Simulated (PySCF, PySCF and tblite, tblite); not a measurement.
# C₅H₅NOSe: conformers and averaged spectra

Aim: find the conformers of C₅H₅NOSe (`N#C[C@H]1C=COC[Se]1`), weigh them, and average their properties.

Computed with tblite 0.8.0 (tight binding) and PySCF 2.14.0 (DFT, with response routines of our own); each step states its level. Atoms count from 0 throughout.

## Step 1: The molecule as given

13 atoms, charge 0, multiplicity 1; geometry from: UFF geometry.

Bonds of the start (Å): C1–C2 1.46, C2–C3 1.52, C2–H8 1.11, C2–Se7 1.95, C3–C4 1.34, C3–H9 1.08, C4–H10 1.08, C4–O5 1.39, C6–H11 1.10, C6–H12 1.13, C6–Se7 1.94, N0–C1 1.16, O5–C6 1.42.

## Step 2: GFN2-xTB relaxation, conformer 1

What the job is given:

```
{"job": {"xc": "GFN2-xTB", "basis": "xTB", "kind": "relax"}, "charge": 0, "multiplicity": 1}
N     -1.498800    -1.572500     1.972400
C     -1.158300    -1.289200     0.896800
C     -0.695400    -0.947800    -0.442500
C     -0.987500     0.512500    -0.733000
C     -0.115500     1.499900    -0.512100
O      1.188000     1.313100    -0.052600
C      1.687800     0.093300     0.476800
Se     1.187700    -1.387300    -0.665100
H     -1.277100    -1.562900    -1.165700
H     -1.975700     0.757700    -1.093900
H     -0.428000     2.509500    -0.756700
H      2.789600     0.138000     0.544900
H      1.278700    -0.063700     1.513000
```

Run with:

```bash
$ OMP_NUM_THREADS=1 python ens_run.py task.json out
```

This one command runs the whole study; its stages follow in the order run.

Log:

```text
step      E/eV     max force
  0    -634.94722    2.454
  1    -634.93833    6.986
  2    -635.11824    1.086
  3    -635.15434    0.666
  4    -635.19078    0.544
  5    -635.20593    0.368
  6    -635.22030    0.247
  7    -635.22552    0.179
  8    -635.22886    0.151
  9    -635.23032    0.101
 10    -635.23099    0.066
 11    -635.23134    0.057
 12    -635.23169    0.058
 13    -635.23217    0.085
 14    -635.23285    0.114
 15    -635.23370    0.114
 16    -635.23462    0.090
 17    -635.23540    0.063
 18    -635.23599    0.057
 19    -635.23654    0.063
 20    -635.23721    0.091
 21    -635.23801    0.098
 22    -635.23870    0.066
 23    -635.23908    0.046
 24    -635.23924    0.028
 25    -635.23924    0.028
 26    -635.23930    0.035
 27    -635.23932    0.171
 28    -635.23947    0.034
 29    -635.23950    0.026
 30    -635.23959    0.021
 31    -635.23965    0.028
 32    -635.23970    0.020
 33    -635.23975    0.018
 34    -635.23980    0.016
 35    -635.23983    0.020
 36    -635.23986    0.015
 37    -635.23989    0.013
 38    -635.23991    0.014
 39    -635.23994    0.019
 40    -635.23998    0.021
 41    -635.24002    0.017
 42    -635.24006    0.018
 43    -635.24009    0.013
 44    -635.24011    0.012
 45    -635.24013    0.010
 46    -635.24014    0.010
 47    -635.24016    0.010
 48    -635.24017    0.012
 49    -635.24018    0.011
 50    -635.24018    0.006
 51    -635.24019    0.005
 52    -635.24019    0.007
 53    -635.24020    0.009
 54    -635.24021    0.009
 55    -635.24021    0.008
 56    -635.24022    0.007
 57    -635.24023    0.007
 58    -635.24023    0.006
 59    -635.24024    0.005
 60    -635.24024    0.004
```

The energy fell by 0.293 eV, and the atoms moved 0.10 Å (root mean square).

GFN2-xTB relaxation, conformer 2:

What the job is given:

```
{"job": {"xc": "GFN2-xTB", "basis": "xTB", "kind": "relax"}, "charge": 0, "multiplicity": 1}
N      3.050500    -1.747900    -0.750900
C      2.046100    -1.276900    -0.382300
C      0.804600    -0.698000     0.109800
C      0.852100     0.813100     0.006600
C     -0.238600     1.580600    -0.032300
O     -1.552400     1.081900    -0.092200
C     -1.889800    -0.286600     0.069700
Se    -0.669800    -1.405200    -0.944700
H      0.657800    -0.990100     1.169200
H      1.817300     1.292200     0.033300
H     -0.106600     2.653800    -0.080100
H     -1.842500    -0.566100     1.150200
H     -2.933000    -0.450300    -0.274000
```

Log:

```text
step      E/eV     max force
  0    -634.83734    3.179
  1    -634.72762    9.824
  2    -635.01922    1.077
  3    -635.05686    0.740
  4    -635.10023    0.470
  5    -635.11151    0.306
  6    -635.12525    0.367
  7    -635.13344    0.263
  8    -635.13691    0.203
  9    -635.13957    0.114
 10    -635.14077    0.096
 11    -635.14158    0.075
 12    -635.14232    0.090
 13    -635.14324    0.096
 14    -635.14412    0.093
 15    -635.14485    0.071
 16    -635.14540    0.080
 17    -635.14585    0.070
 18    -635.14629    0.061
 19    -635.14684    0.073
 20    -635.14757    0.095
 21    -635.14843    0.093
 22    -635.14916    0.065
 23    -635.14967    0.061
 24    -635.15007    0.058
 25    -635.15046    0.071
 26    -635.15083    0.059
 27    -635.15110    0.044
 28    -635.15129    0.040
 29    -635.15129    0.040
 30    -635.15138    0.031
 31    -635.15144    0.191
 32    -635.15155    0.098
 33    -635.15162    0.034
 34    -635.15166    0.023
 35    -635.15177    0.062
 36    -635.15187    0.059
 37    -635.15195    0.034
 38    -635.15204    0.039
 39    -635.15212    0.055
 40    -635.15219    0.043
 41    -635.15226    0.026
 42    -635.15232    0.026
 43    -635.15240    0.042
 44    -635.15247    0.037
 45    -635.15254    0.023
 46    -635.15262    0.023
 47    -635.15270    0.033
 48    -635.15277    0.031
 49    -635.15283    0.020
 50    -635.15289    0.017
 51    -635.15294    0.024
 52    -635.15298    0.021
 53    -635.15301    0.017
 54    -635.15303    0.014
 55    -635.15305    0.014
 56    -635.15306    0.012
 57    -635.15307    0.009
 58    -635.15309    0.011
 59    -635.15311    0.015
 60    -635.15312    0.013
 61    -635.15313    0.008
 62    -635.15314    0.013
 63    -635.15316    0.012
 64    -635.15317    0.013
 65    -635.15318    0.009
 66    -635.15318    0.007
 67    -635.15319    0.011
 68    -635.15319    0.010
 69    -635.15320    0.004
```

The energy fell by 0.316 eV, and the atoms moved 0.11 Å (root mean square).

## Step 3: Shieldings, conformer 1: B97-2/pcSseg-1 in tetrahydrofuran

What the job is given:

```
{"job": {"xc": "B97-2", "basis": "pcSseg-1", "solvent": "tetrahydrofuran", "kind": "nmr", "pop": true}, "charge": 0, "multiplicity": 1}
N     -1.346031    -1.556682     1.989374
C     -1.106140    -1.319070     0.896182
C     -0.759016    -0.962465    -0.451270
C     -0.972340     0.499191    -0.701372
C     -0.072945     1.459861    -0.501422
O      1.201304     1.348257    -0.062384
C      1.608062     0.137872     0.473651
Se     1.187297    -1.403742    -0.702056
H     -1.318384    -1.581132    -1.159248
H     -1.939429     0.776453    -1.090088
H     -0.292642     2.490316    -0.743624
H      2.690107     0.185526     0.602971
H      1.115770    -0.073900     1.431561
```

Log:

```text
coarse grid: 55896 points
cycle   1  E = -2725.1671379450  dE =  2.955e-01  |g| = 8.260e-01  |ddm| = 3.633e+00
cycle   2  E = -2725.0014713057  dE =  1.657e-01  |g| = 1.118e+00  |ddm| = 1.286e+00
cycle   3  E = -2725.2188991021  dE = -2.174e-01  |g| = 3.550e-01  |ddm| = 1.009e+00
cycle   4  E = -2725.2435114127  dE = -2.461e-02  |g| = 1.123e-01  |ddm| = 2.780e-01
cycle   5  E = -2725.2460161267  dE = -2.505e-03  |g| = 2.210e-02  |ddm| = 8.618e-02
cycle   6  E = -2725.2460997092  dE = -8.358e-05  |g| = 6.975e-03  |ddm| = 1.803e-02
cycle   7  E = -2725.2461094002  dE = -9.691e-06  |g| = 2.162e-03  |ddm| = 6.868e-03
final grid: 118176 points
cycle   8  E = -2725.2460373306  dE =  2.152e-06  |g| = 3.704e-03  |ddm| = 4.863e-03
cycle   9  E = -2725.2460299405  dE =  7.390e-06  |g| = 6.714e-03  |ddm| = 8.224e-03
cycle  10  E = -2725.2460406033  dE = -1.066e-05  |g| = 3.384e-04  |ddm| = 5.312e-03
cycle  11  E = -2725.2460406232  dE = -1.994e-08  |g| = 4.237e-05  |ddm| = 2.190e-04
cycle  12  E = -2725.2460406235  dE = -3.256e-10  |g| = 9.563e-06  |ddm| = 3.548e-05
converged SCF energy = -2725.2460406235

GIAO shielding tensors (ppm)
atom      isotropic    diamagn.    paramagn.     s11        s22        s33       span
  0 N      -10.059     340.840    -350.899   -161.813   -129.787    261.423    423.236
  1 C       60.622     261.448    -200.825    -61.353    -51.845    295.065    356.418
  2 C      161.813     248.117     -86.304    153.159    156.457    175.824     22.665
  3 C       84.946     255.341    -170.395      0.919     93.653    160.265    159.347
  4 C       33.035     247.887    -214.852    -70.032     54.220    114.917    184.950
  5 O      190.487     394.449    -203.962     62.340    164.818    344.302    281.962
  6 C      111.832     246.263    -134.432     77.976    108.197    149.321     71.345
  7 Se    1431.120    2998.551   -1567.432    644.971   1593.432   2054.956   1409.984
  8 H       27.815      27.950      -0.135     23.001     24.549     35.895     12.894
  9 H       26.333      30.377      -4.044     22.984     26.021     29.995      7.011
 10 H       24.938      28.379      -3.441     21.187     26.051     27.575      6.388
 11 H       25.686      27.805      -2.119     20.068     25.330     31.660     11.592
 12 H       25.729      29.941      -4.213     19.808     25.785     31.593     11.784
```

It took 28 s on 1 thread of Arm Neoverse V1, shared host; peak memory 0.92 GiB.

This run: HOMO -6.64 eV, LUMO -1.05 eV; dipole 3.63 D.

## Step 4: Single-point energy, conformer 1: PBE0/def2-SVP in tetrahydrofuran

Changed since step 3:

```diff
@@ -1,2 +1,2 @@
-{"job": {"xc": "B97-2", "basis": "pcSseg-1", "solvent": "tetrahydrofuran", "kind": "nmr", "pop": true}, "charge": 0, "multiplicity": 1}
+{"job": {"xc": "PBE0", "basis": "def2-SVP", "solvent": "tetrahydrofuran", "kind": "sp"}, "charge": 0, "multiplicity": 1}
 N     -1.346031    -1.556682     1.989374
```

Log:

```text
coarse grid: 55896 points
cycle   1  E = -2723.7616471529  dE =  3.941e-01  |g| = 5.795e-01  |ddm| = 4.310e+00
cycle   2  E = -2723.6179148746  dE =  1.437e-01  |g| = 1.005e+00  |ddm| = 1.375e+00
cycle   3  E = -2723.8263239388  dE = -2.084e-01  |g| = 1.583e-01  |ddm| = 8.748e-01
cycle   4  E = -2723.8314294722  dE = -5.106e-03  |g| = 5.936e-02  |ddm| = 1.664e-01
cycle   5  E = -2723.8321861732  dE = -7.567e-04  |g| = 1.009e-02  |ddm| = 5.264e-02
cycle   6  E = -2723.8322051356  dE = -1.896e-05  |g| = 4.528e-03  |ddm| = 1.398e-02
cycle   7  E = -2723.8322095630  dE = -4.427e-06  |g| = 1.027e-03  |ddm| = 4.803e-03
final grid: 118176 points
cycle   8  E = -2723.8321926602  dE =  3.760e-07  |g| = 1.650e-03  |ddm| = 3.435e-03
cycle   9  E = -2723.8321913999  dE =  1.260e-06  |g| = 2.831e-03  |ddm| = 4.434e-03
cycle  10  E = -2723.8321933146  dE = -1.915e-06  |g| = 1.614e-04  |ddm| = 2.768e-03
cycle  11  E = -2723.8321933205  dE = -5.889e-09  |g| = 3.819e-05  |ddm| = 1.988e-04
cycle  12  E = -2723.8321933208  dE = -2.919e-10  |g| = 9.206e-06  |ddm| = 3.402e-05
converged SCF energy = -2723.8321933208
```

Wall time 10 s (1 thread of Arm Neoverse V1, shared host); peak memory 0.67 GiB.

This run: HOMO -6.77 eV, LUMO -0.82 eV; dipole 3.46 D.

## Step 5: Shieldings, conformer 2: B97-2/pcSseg-1 in tetrahydrofuran

What the job is given:

```
{"job": {"xc": "B97-2", "basis": "pcSseg-1", "solvent": "tetrahydrofuran", "kind": "nmr", "pop": false}, "charge": 0, "multiplicity": 1}
N      3.054865    -1.642030    -0.823879
C      2.070261    -1.252010    -0.393674
C      0.842126    -0.738458     0.147264
C      0.812731     0.758904     0.095947
C     -0.270427     1.514439    -0.062312
O     -1.560658     1.125247    -0.194892
C     -1.870698    -0.197848     0.069258
Se    -0.707412    -1.480744    -0.907009
H      0.715344    -1.129811     1.166246
H      1.773121     1.249085     0.141727
H     -0.196920     2.590063    -0.137231
H     -1.768225    -0.432241     1.136754
H     -2.898496    -0.364108    -0.255926
```

Log:

```text
coarse grid: 55896 points
cycle   1  E = -2725.1660529253  dE =  2.828e-01  |g| = 8.224e-01  |ddm| = 3.661e+00
cycle   2  E = -2725.0030291450  dE =  1.630e-01  |g| = 1.109e+00  |ddm| = 1.283e+00
cycle   3  E = -2725.2170190596  dE = -2.140e-01  |g| = 3.559e-01  |ddm| = 1.036e+00
cycle   4  E = -2725.2417683678  dE = -2.475e-02  |g| = 1.133e-01  |ddm| = 2.900e-01
cycle   5  E = -2725.2443536638  dE = -2.585e-03  |g| = 2.196e-02  |ddm| = 8.843e-02
cycle   6  E = -2725.2444333864  dE = -7.972e-05  |g| = 7.223e-03  |ddm| = 1.773e-02
cycle   7  E = -2725.2444438562  dE = -1.047e-05  |g| = 2.150e-03  |ddm| = 7.034e-03
cycle   8  E = -2725.2444447864  dE = -9.302e-07  |g| = 7.729e-04  |ddm| = 2.152e-03
final grid: 118176 points
cycle   9  E = -2725.2443921992  dE =  1.837e-07  |g| = 1.279e-03  |ddm| = 2.452e-03
cycle  10  E = -2725.2443914310  dE =  7.682e-07  |g| = 2.253e-03  |ddm| = 2.674e-03
cycle  11  E = -2725.2443925665  dE = -1.135e-06  |g| = 1.804e-04  |ddm| = 1.708e-03
cycle  12  E = -2725.2443925732  dE = -6.696e-09  |g| = 3.622e-05  |ddm| = 1.488e-04
cycle  13  E = -2725.2443925735  dE = -2.860e-10  |g| = 9.129e-06  |ddm| = 3.408e-05
converged SCF energy = -2725.2443925735

GIAO shielding tensors (ppm)
atom      isotropic    diamagn.    paramagn.     s11        s22        s33       span
  0 N      -12.454     340.959    -353.413   -165.775   -159.816    288.229    454.003
  1 C       61.887     258.850    -196.964    -59.912    -50.054    295.627    355.539
  2 C      160.619     245.252     -84.633    147.383    156.891    177.584     30.201
  3 C       84.987     255.713    -170.726      5.214     93.085    156.663    151.450
  4 C       34.516     247.611    -213.095    -67.364     57.725    113.188    180.552
  5 O      196.857     394.313    -197.456     75.981    169.136    345.453    269.472
  6 C      110.119     245.489    -135.369     75.225    109.351    145.783     70.559
  7 Se    1445.613    2998.801   -1553.189    665.771   1670.828   2000.238   1334.467
  8 H       26.935      27.316      -0.382     22.745     24.205     33.854     11.109
  9 H       26.556      30.770      -4.214     23.114     26.751     29.804      6.690
 10 H       24.932      28.447      -3.515     21.169     25.912     27.715      6.546
 11 H       26.111      28.725      -2.614     18.958     26.113     33.262     14.304
 12 H       25.858      27.449      -1.591     20.022     25.565     31.988     11.966
```

Run time: 25 s. Hardware: 1 thread of Arm Neoverse V1, shared host; peak memory 0.97 GiB.

This run: HOMO -6.65 eV, LUMO -0.99 eV; dipole 5.56 D.

## Step 6: Single-point energy, conformer 2: PBE0/def2-SVP in tetrahydrofuran

Changed since step 5:

```diff
@@ -1,2 +1,2 @@
-{"job": {"xc": "B97-2", "basis": "pcSseg-1", "solvent": "tetrahydrofuran", "kind": "nmr", "pop": false}, "charge": 0, "multiplicity": 1}
+{"job": {"xc": "PBE0", "basis": "def2-SVP", "solvent": "tetrahydrofuran", "kind": "sp"}, "charge": 0, "multiplicity": 1}
 N      3.054865    -1.642030    -0.823879
```

Log:

```text
coarse grid: 55896 points
cycle   1  E = -2723.7598773290  dE =  3.809e-01  |g| = 5.773e-01  |ddm| = 4.289e+00
cycle   2  E = -2723.6190767857  dE =  1.408e-01  |g| = 9.963e-01  |ddm| = 1.289e+00
cycle   3  E = -2723.8242961753  dE = -2.052e-01  |g| = 1.602e-01  |ddm| = 8.792e-01
cycle   4  E = -2723.8295451172  dE = -5.249e-03  |g| = 5.988e-02  |ddm| = 1.746e-01
cycle   5  E = -2723.8303241227  dE = -7.790e-04  |g| = 9.742e-03  |ddm| = 5.358e-02
cycle   6  E = -2723.8303409256  dE = -1.680e-05  |g| = 4.727e-03  |ddm| = 1.271e-02
cycle   7  E = -2723.8303457911  dE = -4.865e-06  |g| = 9.904e-04  |ddm| = 4.856e-03
final grid: 118176 points
cycle   8  E = -2723.8303349510  dE =  3.309e-07  |g| = 1.579e-03  |ddm| = 2.950e-03
cycle   9  E = -2723.8303338229  dE =  1.128e-06  |g| = 2.694e-03  |ddm| = 4.116e-03
cycle  10  E = -2723.8303355464  dE = -1.723e-06  |g| = 1.563e-04  |ddm| = 2.619e-03
cycle  11  E = -2723.8303355518  dE = -5.450e-09  |g| = 3.790e-05  |ddm| = 1.674e-04
cycle  12  E = -2723.8303355521  dE = -2.933e-10  |g| = 9.611e-06  |ddm| = 3.467e-05
converged SCF energy = -2723.8303355521
```

It took 9.8 s on 1 thread of Arm Neoverse V1, shared host; peak memory 0.73 GiB.

In short: HOMO -6.78 eV, LUMO -0.75 eV; dipole 5.35 D.

## Step 7: Boltzmann average: properties at B97-2/pcSseg-1 in tetrahydrofuran

What the job is given:

```
{"job": {"study": "conf", "smiles": "N#C[C@H]1C=COC[Se]1", "search": {"seed": 9795, "n_embed": 60, "ff_keep": 14, "window": 3.0, "nmax": 10, "temps": [180, 230, 298.15, 330, 400], "t_ref": 298.15, "order": 0.0005}, "level": {"nmr": {"xc": "B97-2", "basis": "pcSseg-1", "solvent": "tetrahydrofuran"}, "sp": {"xc": "PBE0", "basis": "def2-SVP", "solvent": "tetrahydrofuran"}}, "kind": "conf"}, "charge": 0, "multiplicity": 1}
N     -1.346031    -1.556682     1.989374
C     -1.106140    -1.319070     0.896182
C     -0.759016    -0.962465    -0.451270
C     -0.972340     0.499191    -0.701372
C     -0.072945     1.459861    -0.501422
O      1.201304     1.348257    -0.062384
C      1.608062     0.137872     0.473651
Se     1.187297    -1.403742    -0.702056
H     -1.318384    -1.581132    -1.159248
H     -1.939429     0.776453    -1.090088
H     -0.292642     2.490316    -0.743624
H      2.690107     0.185526     0.602971
H      1.115770    -0.073900     1.431561
```

Log:

```text
conformer  sym    E(xTB)   E(DFT)   G(298.15 K)  weight  dipole/D
    1     C1      0.000    0.000    0.000   0.8978    3.462
    2     C1      2.007    1.515    1.288   0.1022    5.350

mean shielding (ppm) by class
class atoms           180 K      230 K   298.15 K      330 K      400 K
  0 N  0            -10.119     -10.19    -10.304    -10.357    -10.465
  1 C  1             60.654     60.691     60.752      60.78     60.837
  2 C  2            161.784    161.748    161.691    161.665    161.611
  3 C  3             84.947     84.948      84.95     84.951     84.953
  4 C  4             33.072     33.116     33.186     33.219     33.286
  5 O  5            190.644    190.835    191.138    191.279    191.566
  6 C  6            111.789    111.738    111.657    111.619    111.541
  7 Se 7           1431.478   1431.911     1432.6   1432.921   1433.576
  8 H  8             27.793     27.767     27.725     27.705     27.666
  9 H  9             26.339     26.345     26.356     26.361     26.371
 10 H  10            24.938     24.937     24.937     24.937     24.937
 11 H  11            25.697     25.709     25.729     25.739     25.758
 12 H  12            25.732     25.736     25.742     25.745     25.751
```

The search (ETKDG and KDG, UFF, GFN2-xTB) embedded 60 structures, kept 2 distinct ones after the force field and 2 after xTB; 2 were carried on (window 3.0 kcal/mol at the search's own energies). Energies: PBE0/def2-SVP in tetrahydrofuran with D3(BJ).

Conformer by conformer (298 K):

```csv
no.,group,mirror pair,ΔE xTB,ΔE DFT,ΔG,weight (%),μ (D),"A, B, C (GHz)"
1,C1,no,0.00,0.00,0.00,89.8,3.46,"1.72, 1.58, 1.09"
2,C1,no,2.01,1.51,1.29,10.2,5.35,"2.18, 1.34, 0.88"
```

Energies in kcal/mol. ΔG holds xTB vibrations and rotation, symmetry numbers and mirror pairs.

Weights (%) by temperature:

```csv
no.,180 K,230 K,298 K,330 K,400 K
1,97.5,94.5,89.8,87.6,83.1
2,2.5,5.5,10.2,12.4,16.9
```

Other ways of weighting, at the same temperature:

```csv
scheme,1,2,mean μ (D)
DFT free energy,90,10,3.65
"DFT energy, symmetry counted",93,7,3.60
DFT energy alone,93,7,3.60
"xTB energy, symmetry counted",97,3,3.52
xTB free energy,95,5,3.55
lowest conformer only,100,0,3.46
equal weights,50,50,4.41
```

Shifts against references run at the same level (¹³C TMS 186.9, ¹H TMS 31.80 ppm of shielding), by class of atoms, at 298 K:

```csv
atoms,environment,no. 1,no. 2,average
C4,alkene carbon bearing oxygen,153.9,152.4,153.8
C1,nitrile carbon,126.3,125.1,126.2
C3,β carbon of an enol-ether or enamine type C=C,102.0,102.0,102.0
C6,sp3 CH2 bonded to O and Se,75.1,76.8,75.3
C2,allylic sp3 CH bonded to Se,25.1,26.3,25.2
H10,hydrogen on an alkene carbon bearing oxygen,6.86,6.87,6.86
H11,hydrogen on an sp3 CH2 bonded to O and Se,6.12,5.69,6.07
H12,hydrogen on an sp3 CH2 bonded to O and Se,6.07,5.94,6.06
H9,hydrogen on a β carbon of an enol-ether or enamine type C=C,5.47,5.25,5.45
H8,hydrogen on an allylic sp3 CH bonded to Se,3.99,4.87,4.08
N0,nitrile nitrogen,-10.1 (σ),-12.5 (σ),-10.3 (σ)
O5,ether oxygen,190.5 (σ),196.9 (σ),191.1 (σ)
Se7,"selenium bonded to 2 C, in a 6-membered ring",1431 (σ),1446 (σ),1433 (σ)
```

Effective distances for nuclear Overhauser effects, ⟨r⁻⁶⟩^(−1/6) over all pairs of two classes (Å): H11···H12 1.80; H9···H10 2.40; H8···H9 2.46; H8···H11 3.64; H10···H12 3.67; H8···H12 3.87; H10···H11 3.95.

(Continued in part 2 of 2.)
